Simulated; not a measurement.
# BCl2HO: molecular dynamics, part 2 of 2

Aim: follow the molecule's vibrations and see whether its bonds hold. The start is relaxed first. Runs: 250 steps of 0.5 fs at constant energy, with velocities drawn for 1500 K; 250 steps of 0.25 fs under a Nosé-Hoover thermostat at 300 K. SMILES of the start: OB(Cl)Cl.

RKS B3LYP/def2-SVPD. The steps go on from the part before.

### 8 Run 2

250 steps of 0.25 fs under a Nosé-Hoover thermostat at 300 K, starting from the last frame of an earlier run, with new velocities.

input.yaml reads:

```yaml
crystal:
  periodic: [false, false, false]
  atoms:
    - { symbol: B, position_ang: [0.016449, 0.033843, 0.006558] }
    - { symbol: O, position_ang: [-0.10328, -0.134707, 1.314802] }
    - { symbol: H, position_ang: [-0.990557, -0.344296, 1.633891] }
    - { symbol: Cl, position_ang: [1.520474, 0.041763, -0.927854] }
    - { symbol: Cl, position_ang: [-1.50013, -0.017962, -0.847444] }
basis:
  gaussian: { orbitals: def2-SVPD }
hamiltonian:
  xc: b3lyp
md:
  timestep: 0.25
  n_steps: 250
  ensemble: nvt_nose_hoover
  temperature: 300.0
  initial_velocities: maxwell_boltzmann
  seed: 210666
```

Command:

```bash
$ dft run input.yaml --threads 4 --pin off --max-ram 5120MiB --backend cpu --events-out ev --progress --plain --runs-dir out
```

Output, cut to the lines that bear on the results:

```text
Warning: RAYON_NUM_THREADS=4 ignored (pool sized by the plan → 4); use --threads N
[...]
Functional definition: B3LYP
[...]
1070 factors; integrals over basis functions are off by at most 3.8e-4 eV
[...]
mean field -27780.06555363 eV, -1020.8985790911 hartree, gradient 2.2e-5 eV, S^2 0.000000; 0 other end points of the search recorded, 0 dependent functions left out
[...]
reference -27780.06578948 eV, -1020.8985877586 hartree; 24, 24 occupied and 81, 81 virtual orbitals, 1070 factors
md step     0: t =     0.00 fs  T =   300.0 K  F+E_penalty+E_count = -27780.06555363 eV  E_kin = 0.116334 eV  conserved = -27779.94921963 eV  (27 SCF iters)
[...]
md step    18: t =     4.50 fs  T =   205.7 K  F+E_penalty+E_count = -27780.02892716 eV  E_kin = 0.079786 eV  conserved = -27779.94916365 eV  (31 SCF iters)
[...]
md step    36: t =     9.00 fs  T =   341.0 K  F+E_penalty+E_count = -27780.08124341 eV  E_kin = 0.132247 eV  conserved = -27779.94914925 eV  (31 SCF iters)
[...]
md step    54: t =    13.50 fs  T =   659.7 K  F+E_penalty+E_count = -27780.20474258 eV  E_kin = 0.255815 eV  conserved = -27779.94922491 eV  (31 SCF iters)
[...]
md step    72: t =    18.00 fs  T =   510.7 K  F+E_penalty+E_count = -27780.14755644 eV  E_kin = 0.198029 eV  conserved = -27779.94911941 eV  (30 SCF iters)
md step    73: t =    18.25 fs  T =   493.4 K  F+E_penalty+E_count = -27780.14089044 eV  E_kin = 0.191331 eV  conserved = -27779.94909586 eV  (28 SCF iters)
md step    74: t =    18.50 fs  T =   477.1 K  F+E_penalty+E_count = -27780.13459439 eV  E_kin = 0.185003 eV  conserved = -27779.94907345 eV  (30 SCF iters)
```

### 9 The log goes on: dynamics from the last frame of an earlier run

The log, continued, cut to the lines that bear on the results:

```text
md step    75: t =    18.75 fs  T =   462.6 K  F+E_penalty+E_count = -27780.12902274 eV  E_kin = 0.179396 eV  conserved = -27779.94905406 eV  (31 SCF iters)
[...]
md step    99: t =    24.75 fs  T =   543.4 K  F+E_penalty+E_count = -27780.16219755 eV  E_kin = 0.210707 eV  conserved = -27779.94913731 eV  (30 SCF iters)
[...]
md step   123: t =    30.75 fs  T =   337.6 K  F+E_penalty+E_count = -27780.08490648 eV  E_kin = 0.130903 eV  conserved = -27779.94916184 eV  (31 SCF iters)
[...]
md step   147: t =    36.75 fs  T =   348.6 K  F+E_penalty+E_count = -27780.09100275 eV  E_kin = 0.135192 eV  conserved = -27779.94907639 eV  (30 SCF iters)
[...]
md step   170: t =    42.50 fs  T =   318.7 K  F+E_penalty+E_count = -27780.08185512 eV  E_kin = 0.123580 eV  conserved = -27779.94913650 eV  (31 SCF iters)
md step   171: t =    42.75 fs  T =   317.9 K  F+E_penalty+E_count = -27780.08167025 eV  E_kin = 0.123283 eV  conserved = -27779.94915370 eV  (31 SCF iters)
```

### 10 The log goes on: dynamics from the last frame of an earlier run

The log, continued, cut to the lines that bear on the results:

```text
md step   172: t =    43.00 fs  T =   316.0 K  F+E_penalty+E_count = -27780.08104101 eV  E_kin = 0.122550 eV  conserved = -27779.94916378 eV  (31 SCF iters)
[...]
md step   191: t =    47.75 fs  T =   355.2 K  F+E_penalty+E_count = -27780.09799270 eV  E_kin = 0.137758 eV  conserved = -27779.94920243 eV  (31 SCF iters)
[...]
md step   210: t =    52.50 fs  T =   271.0 K  F+E_penalty+E_count = -27780.06715708 eV  E_kin = 0.105077 eV  conserved = -27779.94915710 eV  (31 SCF iters)
[...]
md step   229: t =    57.25 fs  T =   254.6 K  F+E_penalty+E_count = -27780.06210981 eV  E_kin = 0.098727 eV  conserved = -27779.94914040 eV  (31 SCF iters)
[...]
md step   248: t =    62.00 fs  T =   422.0 K  F+E_penalty+E_count = -27780.12900433 eV  E_kin = 0.163641 eV  conserved = -27779.94913373 eV  (30 SCF iters)
md step   249: t =    62.25 fs  T =   420.9 K  F+E_penalty+E_count = -27780.12871783 eV  E_kin = 0.163234 eV  conserved = -27779.94911788 eV  (31 SCF iters)
[...]
md step   250: t =    62.50 fs  T =   420.1 K  F+E_penalty+E_count = -27780.12852669 eV  E_kin = 0.162918 eV  conserved = -27779.94910549 eV  (28 SCF iters)
Total energy: -27780.12876301 eV, -1020.9009019932 hartree
Atom 0 at    -0.006019     0.048356    -0.020078 Å, force    -0.842860    -0.886328     0.406556 eV/Å
Atom 1 at     0.087379    -0.131986     1.304148 Å, force    -1.148034    -0.095093     0.973246 eV/Å
Atom 2 at    -0.733264    -0.335211     1.813137 Å, force     0.782993     0.390509    -0.687743 eV/Å
Atom 3 at     1.493931     0.037790    -0.855490 Å, force     1.015759     0.358236    -0.907451 eV/Å
Atom 4 at    -1.560098    -0.019901    -0.911975 Å, force     0.192143     0.232676     0.215393 eV/Å
Dipole moment:    -0.234088    -0.041643     0.297694 e Å
```

Wall time 7.6 min (4 threads of Arm Neoverse N1, shared host); peak memory 0.22 GiB.

### 11 The trajectory

One step in 10; energies are changes from step 0:

```csv
time (fs),T (K),potential energy change (meV/atom),conserved energy change (meV/atom)
0.0,300,0.0,0.00
2.5,225,5.8,0.03
5.0,190,8.5,0.02
7.5,226,5.8,0.03
10.0,399,-7.6,0.03
12.5,618,-24.6,0.00
15.0,624,-25.0,0.02
17.5,544,-19.0,0.01
20.0,439,-10.9,0.04
22.5,514,-16.9,0.01
25.0,550,-19.9,0.01
27.5,462,-13.3,0.02
30.0,361,-5.6,0.01
32.5,263,1.8,0.04
35.0,331,-3.6,0.01
37.5,373,-7.0,0.02
40.0,395,-9.0,0.01
42.5,319,-3.3,0.02
45.0,270,0.3,0.03
47.5,349,-6.0,0.01
50.0,313,-3.3,0.03
52.5,271,-0.3,0.01
55.0,200,5.1,0.03
57.5,256,0.5,0.02
60.0,367,-8.2,0.01
62.5,420,-12.6,0.02
```

time (fs), T (K) and a bar:
```
      0.0        300 ########
      2.8        221 ###
      5.5        173 
      8.2        289 #######
     10.8        454 #################
     13.5        660 ##############################
     16.2        596 ##########################
     19.0        451 #################
     21.8        501 ####################
     24.5        536 ######################
     27.2        480 ###################
     30.0        361 ############
     32.5        263 ######
     35.2        334 ##########
     38.0        394 ##############
     40.8        355 ###########
     43.5        308 ########
     46.2        294 #######
     49.0        341 ##########
     51.8        298 ########
     54.2        197 #
     57.0        252 #####
     59.8        350 ###########
     62.5        420 ###############
```

### 12 Positions and forces

Extended XYZ, with forces in eV/Å:

```xyz
5
time_fs=7.8 T=247 dE=0.0207
B     0.022    0.006   -0.037   -0.760   -0.660    2.446
O    -0.096   -0.137    1.339    2.204    0.348   -1.448
H    -0.950   -0.247    1.740   -0.707    0.020   -0.110
Cl    1.524    0.046   -0.923    0.230    0.132    0.238
Cl   -1.510   -0.015   -0.853   -0.968    0.159   -1.127
5
time_fs=15.5 T=611 dE=-0.1203
B    -0.004   -0.053    0.018    0.504    0.181   -1.282
O    -0.038   -0.131    1.335    1.294   -0.015    0.350
H    -0.925   -0.100    1.657   -1.067   -0.058    0.675
Cl    1.530    0.052   -0.913   -0.513   -0.109    0.540
Cl   -1.535   -0.010   -0.876   -0.217    0.001   -0.283
5
time_fs=23.5 T=516 dE=-0.0854
B    -0.010   -0.106    0.022    0.510    0.666   -1.143
O     0.030   -0.123    1.355    0.559   -0.147   -0.493
H    -0.850    0.001    1.678   -1.022   -0.032    0.878
Cl    1.528    0.057   -0.895   -0.560   -0.303    0.332
Cl   -1.564   -0.005   -0.904    0.512   -0.184    0.426
5
time_fs=31.2 T=314 dE=-0.0103
B     0.003   -0.122   -0.026   -0.804    0.852    1.993
O     0.079   -0.117    1.372    0.328   -0.210   -2.337
H    -0.721   -0.004    1.880   -0.582   -0.092    0.025
Cl    1.519    0.056   -0.872    0.147   -0.276   -0.288
Cl   -1.585   -0.003   -0.926    0.912   -0.274    0.606
5
time_fs=39.0 T=420 dE=-0.0544
B    -0.018   -0.094    0.006   -0.483    0.594   -0.504
O     0.119   -0.114    1.331   -0.390   -0.160    0.542
H    -0.623   -0.099    1.948   -0.116   -0.066   -0.369
Cl    1.511    0.052   -0.854    0.088   -0.160   -0.465
Cl   -1.591   -0.005   -0.937    0.900   -0.209    0.796
5
time_fs=47.0 T=330 dE=-0.0222
B    -0.063   -0.034    0.011    0.876    0.074   -1.629
O     0.148   -0.118    1.305   -1.548   -0.277    1.914
H    -0.641   -0.235    1.873    0.498    0.147   -0.318
Cl    1.504    0.044   -0.843   -0.132    0.083   -0.580
Cl   -1.582   -0.010   -0.936    0.305   -0.027    0.613
5
time_fs=54.8 T=196 dE=0.0269
B    -0.061    0.027   -0.048    1.234   -0.772    2.086
O     0.139   -0.128    1.321   -2.170   -0.042   -0.765
H    -0.688   -0.330    1.827    0.899    0.375   -0.506
Cl    1.495    0.039   -0.842    0.384    0.307   -0.875
Cl   -1.569   -0.016   -0.925   -0.346    0.133    0.059
5
time_fs=62.5 T=420 dE=-0.0630
B    -0.006    0.048   -0.020   -0.843   -0.886    0.407
O     0.087   -0.132    1.304   -1.148   -0.095    0.973
H    -0.733   -0.335    1.813    0.783    0.391   -0.688
Cl    1.494    0.038   -0.856    1.016    0.358   -0.907
Cl   -1.560   -0.020   -0.912    0.192    0.233    0.215
```

Reading of run 2. Against a set 300 K the second half averages 314 K with a spread of 59 K. The conserved energy strays from its start by at most 0.04 meV/atom, 0.1 % of the mean kinetic energy, so a step of 0.25 fs is short enough over this time. No bond forms or breaks.

### 13 Outcome

This closing draws on all 2 parts.

| quantity | value |
| --- | --- |
| relaxation of the start | 6 moves, 0.370 eV lower |
| run 1: length | 250 steps of 0.5 fs |
| run 1: temperature, first and last step | 1500 and 1020 K |
| run 1: temperature, second half | mean 706 K, from 379 to 1071 K |
| run 1: potential energy, second half | +62 meV/atom from this run's first step |
| run 1: largest change of the total energy | 0.10 meV/atom |
| run 1: bonds formed or broken | 0 |
| run 2: length | 250 steps of 0.25 fs |
| run 2: temperature, first and last step | 300 and 420 K |
| run 2: temperature, second half | mean 314 K, from 195 to 423 K |
| run 2: potential energy, second half | -3 meV/atom from this run's first step |
| run 2: largest change of the conserved energy | 0.04 meV/atom |
| run 2: bonds formed or broken | 0 |

What this shows: Mean temperatures of the second halves: 706 K, 314 K. No bond formed or broke in any run. Averages from a run of 62 fs with 5 atoms are rough. The nuclei move classically, without zero-point motion, which matters most for hydrogen.
